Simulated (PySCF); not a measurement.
# BCNF2 (SMILES N#CB(F)F): HF/cc-pVDZ

Aim: the vertical ionisation energy of BCNF2 at HF/cc-pVDZ, from 2 runs. The job is set up through a Python script.

The calculation is run with PySCF 2.14.0.

## (1) The structure to begin with

BCNF2: 5 atoms, total charge 0, spin state singlet. As SMILES, `N#CB(F)F`. Geometry: relaxed at PBE0-D4/def2-TZVP.

Bond lengths: N1–C2 1.150 Å, C2–B3 1.543 Å, B3–F4 1.306 Å, B3–F5 1.306 Å. Angles: N1–C2–B3 180.0°, C2–B3–F4 119.9°, C2–B3–F5 119.9°, F4–B3–F5 120.2°.

## (2) The energy at HF/cc-pVDZ

run.py reads:

```python
from pyscf import gto

mol = gto.Mole()
mol.atom = '''
N       -0.715100       1.789700       0.801000
C       -0.319400       0.804800       0.359300
B        0.212000      -0.517400      -0.233800
F        1.451200      -0.872800      -0.026200
F       -0.578700      -1.277900      -0.941900
'''
mol.max_memory = 1860
mol.verbose = 4
mol.basis = 'cc-pvdz'
mol.spin = 0
mol.build()

hf = mol.RHF()
hf.conv_tol = 1e-10
hf.kernel()
if not hf.converged:
    hf = hf.newton().run(hf.mo_coeff, hf.mo_occ)

e_final = hf.e_tot
print('Final energy', e_final)
```

Run with:

```bash
$ OMP_NUM_THREADS=1 python run.py
```

Output:

```text
PySCF version 2.14.0

[INPUT] num. atoms = 5
[INPUT] num. electrons = 36
[INPUT] charge = 0
[INPUT] spin (= nelec alpha-beta = 2S) = 0
[INPUT] symmetry False subgroup None
[INPUT] Mole.unit = angstrom
[INPUT] Symbol           X                Y                Z      unit          X                Y                Z       unit  Magmom
[INPUT]  1 N     -0.715100000000   1.789700000000   0.801000000000 AA   -1.351343151676   3.382042845134   1.513670625777 Bohr   0.0
[INPUT]  2 C     -0.319400000000   0.804800000000   0.359300000000 AA   -0.603578524186   1.520851585050   0.678978596556 Bohr   0.0
[INPUT]  3 B      0.212000000000  -0.517400000000  -0.233800000000 AA    0.400621938408  -0.977744296850  -0.441817967923 Bohr   0.0
[INPUT]  4 F      1.451200000000  -0.872800000000  -0.026200000000 AA    2.742370551969  -1.649352961520  -0.049510824464 Bohr   0.0
[INPUT]  5 F     -0.578700000000  -1.277900000000  -0.941900000000 AA   -1.093584508286  -2.414881014582  -1.779933036728 Bohr   0.0

nuclear repulsion = 133.93405488415
number of shells = 25
number of NR pGTOs = 130
number of NR cGTOs = 70
basis = cc-pvdz
ecp = {}

******** <class 'pyscf.scf.hf.RHF'> ********
method = RHF
initial guess = minao
damping factor = 0
level_shift factor = 0
DIIS = <class 'pyscf.scf.diis.CDIIS'>
diis_start_cycle = 1
diis_space = 8
diis_damp = 0
SCF conv_tol = 1e-10
SCF conv_tol_grad = None
SCF max_cycles = 50
direct_scf = True
direct_scf_tol = 1e-13
Set gradient conv threshold to 1e-05
Initial guess from minao.
init E= -316.656461794665
  HOMO = -0.403547812680969  LUMO = -0.00194294929391514  gap/eV = 10.92822
cycle= 1 E= -315.887362904846  delta_E= 0.769  |g|= 0.738  |ddm|= 2.28
  HOMO = -0.526459254239905  LUMO = 0.00531218747766626  gap/eV = 14.47024
cycle= 2 E= -315.960900145664  delta_E= -0.0735  |g|= 0.545  |ddm|= 0.844
  HOMO = -0.521445912148396  LUMO = 0.0506903806510106  gap/eV = 15.56862
cycle= 3 E= -316.01664071281  delta_E= -0.0557  |g|= 0.0817  |ddm|= 0.33
  HOMO = -0.504393497599255  LUMO = 0.064201295916102  gap/eV = 15.47225
cycle= 4 E= -316.018461154105  delta_E= -0.00182  |g|= 0.0372  |ddm|= 0.0778
  HOMO = -0.507936884222007  LUMO = 0.0656803671779871  gap/eV = 15.60892
cycle= 5 E= -316.018786557173  delta_E= -0.000325  |g|= 0.00723  |ddm|= 0.0303
  HOMO = -0.508794680255048  LUMO = 0.0645660886059076  gap/eV = 15.60194
cycle= 6 E= -316.018810328803  delta_E= -2.38e-05  |g|= 0.0028  |ddm|= 0.00842
  HOMO = -0.508742731634166  LUMO = 0.0647306918220538  gap/eV = 15.60501
cycle= 7 E= -316.01881672222  delta_E= -6.39e-06  |g|= 0.00106  |ddm|= 0.00455
  HOMO = -0.508951631355316  LUMO = 0.0648226755508388  gap/eV = 15.61319
cycle= 8 E= -316.018818503761  delta_E= -1.78e-06  |g|= 0.000477  |ddm|= 0.00254
  HOMO = -0.5089588773029  LUMO = 0.0648519399168457  gap/eV = 15.61419
cycle= 9 E= -316.018818947907  delta_E= -4.44e-07  |g|= 0.000147  |ddm|= 0.00161
  HOMO = -0.509008196686016  LUMO = 0.064848617215425  gap/eV = 15.61544
cycle= 10 E= -316.018818973569  delta_E= -2.57e-08  |g|= 3.44e-05  |ddm|= 0.000414
  HOMO = -0.50900440077279  LUMO = 0.0648499446647737  gap/eV = 15.61537
cycle= 11 E= -316.018818974302  delta_E= -7.33e-10  |g|= 4.52e-06  |ddm|= 7.47e-05
  HOMO = -0.509004400369107  LUMO = 0.064850384904438  gap/eV = 15.61538
cycle= 12 E= -316.01881897431  delta_E= -8.41e-12  |g|= 1.02e-06  |ddm|= 8.81e-06
  HOMO = -0.509004329906514  LUMO = 0.0648505200348106  gap/eV = 15.61539
Extra cycle  E= -316.018818974311  delta_E= -1.25e-12  |g|= 6.28e-07  |ddm|= 1.23e-06
converged SCF energy = -316.018818974311
Final energy -316.01881897431144
```

It took 1 s on 1 thread of Intel Xeon Platinum 8488C (Sapphire Rapids), shared host; peak memory 0.14 GiB.

## (3) The doublet cation, same level

input.xyz reads:

```xyz
5
CBF2N
N     -0.715100     1.789700     0.801000
C     -0.319400     0.804800     0.359300
B      0.212000    -0.517400    -0.233800
F      1.451200    -0.872800    -0.026200
F     -0.578700    -1.277900    -0.941900
```

input.py reads:

```python
from pyscf import gto, scf

mol = gto.M(
    atom='input.xyz',
    spin=1,
    charge=1,
    max_memory=1860,
    verbose=4,
    basis='cc-pvdz',
)

mf = scf.UHF(mol)
mf.conv_tol = 1e-10
mf.kernel()
if not mf.converged:
    mf = mf.newton().run(mf.mo_coeff, mf.mo_occ)

e_final = mf.e_tot
print('E = %.10f Eh' % e_final)
```

Run with:

```bash
$ OMP_NUM_THREADS=1 python input.py
```

Output:

```text
PySCF version 2.14.0

[INPUT] num. atoms = 5
[INPUT] num. electrons = 35
[INPUT] charge = 1
[INPUT] spin (= nelec alpha-beta = 2S) = 1
[INPUT] symmetry False subgroup None
[INPUT] Mole.unit = angstrom
[INPUT] Symbol           X                Y                Z      unit          X                Y                Z       unit  Magmom
[INPUT]  1 N     -0.715100000000   1.789700000000   0.801000000000 AA   -1.351343151676   3.382042845134   1.513670625777 Bohr   0.0
[INPUT]  2 C     -0.319400000000   0.804800000000   0.359300000000 AA   -0.603578524186   1.520851585050   0.678978596556 Bohr   0.0
[INPUT]  3 B      0.212000000000  -0.517400000000  -0.233800000000 AA    0.400621938408  -0.977744296850  -0.441817967923 Bohr   0.0
[INPUT]  4 F      1.451200000000  -0.872800000000  -0.026200000000 AA    2.742370551969  -1.649352961520  -0.049510824464 Bohr   0.0
[INPUT]  5 F     -0.578700000000  -1.277900000000  -0.941900000000 AA   -1.093584508286  -2.414881014582  -1.779933036728 Bohr   0.0

nuclear repulsion = 133.93405488415
number of shells = 25
number of NR pGTOs = 130
number of NR cGTOs = 70
basis = cc-pvdz
ecp = {}

[... 85 lines left out ...]
converged SCF energy = -315.568684273173  <S^2> = 0.76083515  2S+1 = 2.010806
E = -315.5686842732 Eh
```

Run time: 1.2 s. Hardware: 1 thread of Intel Xeon Platinum 8488C (Sapphire Rapids), shared host; peak memory 0.13 GiB.

## (4) Summary of results

Level: HF/cc-pVDZ.

| quantity | value |
| --- | --- |
| singlet BCNF2: total energy | -316.01882 Eh |
| singlet BCNF2: dipole moment | 1.69 D |
| singlet BCNF2: HOMO energy | -13.85 eV |
| singlet BCNF2: LUMO energy | 1.76 eV |
| singlet BCNF2: HOMO–LUMO gap | 15.62 eV |
| doublet cation: total energy | -315.56868 Eh |
| doublet cation: HOMO energy (highest over α and β) | -23.77 eV |
| doublet cation: LUMO energy (lowest over α and β) | -10.91 eV |
| doublet cation: ⟨S²⟩ | 0.761 |
| vertical ionisation energy (to the doublet cation) | 12.249 eV |

**Reading.** The vertical ionisation energy comes to 12.25 eV (282 kcal/mol). The negative HOMO energy of the first species, 13.85 eV, lies 1.60 eV above that difference. Mulliken charges (singlet BCNF2) run from -0.17 on F4 to +0.58 on B3; they depend strongly on the basis.
